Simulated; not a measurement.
# KF (CsCl type): how the settings move a single-point run

Question: which choices in the input matter for KF (CsCl type)?

Method: reference: DFT, PBE, all-electron PAW with datasets made for the crystal, scalar-relativistic.

## (1) The structure to begin with

Symmetry: Pm-3m, No. 221, cubic system. Conventional cell: a = 2.460 Å, b = 2.460 Å, c = 2.460 Å, α = 90.00°, β = 90.00°, γ = 90.00°. K (site symmetry m-3m) has 8 F at 2.13 Å in its first shell of neighbours. Around F (site symmetry m-3m) lie 8 K at 2.13 Å.

Coordinates:

```
CELL_PARAMETERS angstrom
2.45959 0.00000 0.00000
0.00000 2.45959 0.00000
0.00000 0.00000 2.45959
ATOMIC_POSITIONS crystal
K 0.00000 0.00000 0.00000
F 0.50000 0.50000 0.50000
```

## (2) Baseline

input.yaml

```yaml
crystal:
  lattice:
    - [2.459591996, 0.0, 0.0]
    - [0.0, 2.459591996, 0.0]
    - [0.0, 0.0, 2.459591996]
  atoms:
    - { symbol: K, position: [0.0, 0.0, 0.0] }
    - { symbol: F, position: [0.5, 0.5, 0.5] }
kpoints:
  mp_grid: { grid: [14, 14, 14] }
scf:
  occupations: { method: fermi_dirac, width: 0.05 }
hamiltonian:
  xc: pbe
  pseudopotentials: { kind: all_electron, datasets: crystal }
output:
  forces: true
  stress: true
  eigenvalues: true
```

Run with:

```console
> dft run input.yaml --threads 1 --pin off --max-ram 2048MiB --backend cpu --events-out ev --progress --plain --runs-dir out
```

The main lines of its log:

```text
[...]
Basis set: ecut = 680 eV, 619 PW (Γ), exchange–correlation on 48×48×48 points (8 copies of the dense FFT grid, shifted against one another)
[...]
k-points: 120 of 2744
[...]
SCF iter   1: F=—  HF=-19101.250794 eV  |F-HF|=—  |Δ(HF+E_count)|=         —  Δρ=1.79e-1  dr2=3.63e0  ethr=2.28e-2  ⟨swp⟩=2.0  Hψ=7838  notcnv=0
preconditioner: auto → none  [insulator: Δε(μ)=9.684 eV  Ē_g=25.518 eV  σ=0.050 eV  W_gap=1.00  n_scr=6 (ndim 8)  ℏωp=38.5 eV  f_vac=0.000  D(μ)=0.00/eV (n_scr^D=0)  ε∞_Penn≈3.3]
[...]
SCF iter   2: F=—  HF=-19100.067683 eV  |F-HF|=—  |Δ(HF+E_count)|=    1.18e0  Δρ=7.58e-2  dr2=3.58e-1  ethr=2.21e-3  ⟨swp⟩=2.6  Hψ=6732  notcnv=0  defer=24
[...]
SCF iter   7: F=—  HF=-19099.963391 eV  |F-HF|=—  |Δ(HF+E_count)|=   1.60e-6  Δρ=4.55e-5  dr2=2.43e-7  ethr=4.34e-8  ⟨swp⟩=2.9  Hψ=2681  notcnv=0
SCF iter   8: F=-19099.963391 eV  HF=-19099.963391 eV  |F-HF|=1.46e-10  |Δ(HF+E_count)|=   3.81e-8  Δρ=3.01e-6  dr2=4.90e-10  ethr=1.52e-9  ⟨swp⟩=3.4  Hψ=2947  notcnv=0
[...]
SCF converged after 8 iterations
Free energy (F): -19099.963392 eV
[...]
E sigma→0 (E₀):  -19099.963392 eV
[...]
Fermi energy:    19.189862 eV
[...]
  P = ⅓ Tr σ = 214.9715 GPa (2149.715 kbar)
[...]
```

Run time: 12 s. Hardware: 1 thread of Arm Neoverse V1, shared host; peak memory 0.56 GiB.

## (3) Changing settings: occupations.method tetrahedron, preconditioner resta, width left out

input.yaml: that of step 2 with these lines changed.

```diff
@@ -11,3 +11,4 @@
 scf:
-  occupations: { method: fermi_dirac, width: 0.05 }
+  occupations: { method: tetrahedron }
+  mixing: { preconditioner: resta }
 hamiltonian:
```

Run with:

```console
> dft run input.yaml --threads 1 --pin off --max-ram 2048MiB --backend cpu --events-out ev --progress --plain --runs-dir out
```

The program printed:

```text
Warning: output.forces, output.stress, relax.cell or npt_langevin: where a Kohn–Sham band that disperses or a degenerate level is filled in part under the method tetrahedron, the forces or the stress that this run publishes need not agree with its energy (scf.occupations.method in the input reference, under Limitations); prefer a smearing scheme for the forces or the stress
hamiltonian.pseudopotentials.datasets: crystal makes datasets for this crystal and solves the spheres of its atoms anew in each pass: cutoff 680.0 eV, the density's 2720.0 eV; for an error of 0.50 meV an atom under PBE, 1.0 meV for the cell; an energy difference from a run of another recipe may be off by several times the error for the cell, under r2SCAN by more, where some 0.1 meV an atom stays at smaller errors; F in spheres of 0.942 Å, 7 of its electrons in bands; K in spheres of 1.180 Å, 9 of its electrons in bands
Engine: dft
Pseudopotentials: kind: all_electron
Pseudopotential: K, paw, valence charge 9, recommended cutoff 680 eV (normal), Koelling and Harmon's equation, gaussian nucleus
Pseudopotential: F, paw, valence charge 7, recommended cutoff 680 eV (normal), Koelling and Harmon's equation, gaussian nucleus
Functional definition: PBE
  parameter kappa = 0.804
  parameter beta = 0.06672455060314922
  exchange = pbe_x(kappa = kappa, mu = beta*pi^2/3)
  correlation = pbe_c(beta = beta)
davidson cushion auto → on  (no smearing: the cushion is to keep the highest requested band from converging to the state above it; pin scf.eigensolver.cushion to override)
Crystal: 2 atoms, lattice volume = 14.880 Å³
Basis set: ecut = 680 eV, 619 PW (Γ), exchange–correlation on 48×48×48 points (8 copies of the dense FFT grid, shifted against one another)
Bands: 12, of which v1, the nominal top of the filled ones, is band 8 counted from 1 (7 counted from 0)
Symmetry: 48 space group operations
Space group: Pm-3m (ITA 221), of the structure as read, at distance tolerance 2.5e-5 Å
k-points: 120 of 2744
Non-local potential: K, projectors of the file, l = 0: 2, l = 1: 2, l = 2: 2
Non-local potential: F, projectors of the file, l = 0: 2, l = 1: 2
PAW form: soft (Blöchl's): semilocal exchange-correlation on the pseudo side does not see the compensation charge
PAW one-centre angular grid: K, 110 points (default); XC on its mesh's 1919 points in the sphere
PAW one-centre angular grid: F, 110 points (default); XC on its mesh's 1909 points in the sphere
Initial density: superposition of atomic densities (neutral atoms: chi_scale 0, normalization atom)
Initial wavefunctions: pseudopotential atomic-orbital guess
Functional: x = pbe(κ = 0.804, μ = 0.2195149727645171), c = pbe(β = 0.06672455060314922)
iter 1 solved again at ethr=2.28e-2 eV; its pass at ethr=1.00e-1 eV (dr2=3.65e0 eV) is discarded
SCF iter   1: F=—  HF=-19101.250873 eV  |F-HF|=—  |Δ(HF+E_count)|=         —  Δρ=1.80e-1  dr2=3.63e0  ethr=2.28e-2  ⟨swp⟩=2.0  Hψ=8677  notcnv=0
preconditioner: resta → Resta (q_TF=auto, 2.762 Å⁻¹)  ε∞=3.3, the Penn estimate 3.277278003104698  [insulator: Δε(μ)=9.684 eV  Ē_g=25.516 eV  ℏωp=38.5 eV]
iter 2 solved again at ethr=9.72e-4 eV; its pass at ethr=2.27e-2 eV (dr2=1.55e-1 eV) is discarded
SCF iter   2: F=—  HF=-19099.989352 eV  |F-HF|=—  |Δ(HF+E_count)|=    1.26e0  Δρ=4.17e-2  dr2=1.53e-1  ethr=9.72e-4  ⟨swp⟩=2.4  Hψ=7125  notcnv=0
SCF iter   3: F=—  HF=-19099.968090 eV  |F-HF|=—  |Δ(HF+E_count)|=   2.13e-2  Δρ=2.34e-2  dr2=4.58e-2  ethr=9.58e-4  ⟨swp⟩=2.0  Hψ=3360  notcnv=0
SCF iter   4: F=—  HF=-19099.962947 eV  |F-HF|=—  |Δ(HF+E_count)|=   5.14e-3  Δρ=3.37e-3  dr2=6.05e-4  ethr=2.86e-4  ⟨swp⟩=2.4  Hψ=4059  notcnv=0
SCF iter   5: F=—  HF=-19099.963498 eV  |F-HF|=—  |Δ(HF+E_count)|=   5.51e-4  Δρ=6.46e-4  dr2=1.97e-5  ethr=3.78e-6  ⟨swp⟩=3.0  Hψ=4718  notcnv=0
SCF iter   6: F=—  HF=-19099.963391 eV  |F-HF|=—  |Δ(HF+E_count)|=   1.07e-4  Δρ=9.02e-5  dr2=7.24e-7  ethr=1.23e-7  ⟨swp⟩=3.0  Hψ=4123  notcnv=0
SCF iter   7: F=-19099.963391 eV  HF=-19099.963391 eV  |F-HF|=1.19e-8  |Δ(HF+E_count)|=   3.99e-7  Δρ=1.21e-5  dr2=8.16e-9  ethr=4.53e-9  ⟨swp⟩=3.0  Hψ=3934  notcnv=0
SCF 1 converged in 7 iterations: F = -19099.963392 eV  dr2 = 8.16e-9
  Residual-converged pass: ⟨swp⟩=3.9  Hψ=4203  notcnv=0  max |occ|·‖R‖ = 5.2e-6 eV (tolerance 5.3e-6 eV)  dr2=8.11e-9  dr2_onsite=3.68e-9  max |Δocc| = 0.0e0
SCF converged after 7 iterations
Stability not checked: this state was not tested for a lower state beside it, because cold or Methfessel-Paxton smearing, or corrected tetrahedra, fill the levels in a way that the test cannot read (fill_not_monotonic; see scf.lower_state_search)
Free energy (F): -19099.963392 eV
Harris-Foulkes:  -19099.963392 eV  (|F-HF|=1.19e-8)
Internal energy: -19099.963392 eV  (E = F + TS)
E sigma→0 (E₀):  -19099.963392 eV
Past the cutoff: the bands carry plane waves up to 1.75 times it, of which those up to 1.5 times it add -0.000052 eV an atom, each by itself; the spheres take 0.000031 eV an atom off the energy for waves past 1.75 times it
By the cutoff:   a pressure is off by up to 0.005 GPa (1.2 times the spheres' own share and the shells' term, over an atom's volume, and 0.004 GPa: a bound that held against runs at twice the plane waves)
Past the cutoffs: a stress includes 0.0013 GPa for waves and charges beyond them, in addition to the slope of what the spheres take
In the spheres:  the bands' charges fall short by 1.2e-6 e at most (sound up to 1e-3)
Fermi energy:    15.698921 eV
--- Per-component energies (eV) ---
  The terms above E_closure are by the made datasets' own strengths, without shells solved beside the bands.
--- Forces (eV/Å), atoms counted from 1 ---
  atom   1  K     -0.00000000     0.00000000     0.00000000
  atom   2  F      0.00000000    -0.00000000     0.00000000
  max |Σ_I F_I| component: 1.05e-29 eV/Å
--- Stress (GPa, compression-positive) ---
      214.971638       0.000000       0.000000
        0.000000     214.971638       0.000000
        0.000000       0.000000     214.971638
  P = ⅓ Tr σ = 214.9716 GPa (2149.716 kbar)
--- Band table (eV; the first three rows and the last of 120) ---
  k-point 0: bands = ["-13.7425", "-4.0169", "6.9564", "6.9564", "6.9564", "15.6989", "15.6989", "15.6989", "22.6009", "22.6009"]
  k-point 1: bands = ["-13.6606", "-4.1212", "6.8034", "7.0161", "7.0161", "15.5125", "15.6176", "15.6176", "22.6832", "23.0330"]
  k-point 2: bands = ["-13.4188", "-4.4370", "6.4367", "7.1903", "7.1903", "15.0028", "15.3811", "15.3811", "22.9231", "24.2147"]
  k-point 119: bands = ["-8.5963", "-5.0448", "4.4678", "4.4678", "4.4678", "10.3733", "10.3733", "10.3733", "30.2934", "30.2934"]
```

It took 12 s on 1 thread of Arm Neoverse V1, shared host; peak memory 0.57 GiB.

The changed input (smearing and mixing) leaves the energy the same to the digits printed. Cost: 7 SCF cycles against 8.

## (4) Comparison

| run | ending | energy change | pressure (GPa) | gap (eV) | force (eV/Å) | cycles | time |
| --- | --- | --- | --- | --- | --- | --- | --- |
| reference | converged | 0 | 215.0 | 6.90 | 0.00 | 8 | 12 s |
| 1: occupations.method tetrahedron, preconditioner resta, width left out | converged | 0.0 meV/atom (σ→0) | 215.0 | 6.90 | 0.00 | 7 | 12 s |

Residual by cycle in the longest SCF loop of each run; runs are numbered as in the table. The quantity is the density residual dr2, in eV.

| cycle | reference | run 1 |
| --- | --- | --- |
| 1 | 3.63 | 3.63 |
| 2 | 0.358 | 0.153 |
| 3 | 0.0267 | 0.0458 |
| 4 | 6.3e-4 | 6.0e-4 |
| 5 | 2.0e-5 | 2.0e-5 |
| 6 | 6.9e-6 | 7.2e-7 |
| 7 | 2.4e-7 | 8.2e-9 |
| 8 | 4.9e-10 | - |

The changed input (smearing and mixing) leaves the energy the same to the digits printed. Cost: 7 SCF cycles against 8. The structure is not at rest: the sound run finds 215 GPa, so these are no properties of the relaxed crystal. 

The gaps are Kohn-Sham values of a semilocal functional, not quasiparticle or optical gaps. Such gaps usually fall short of the measured ones.
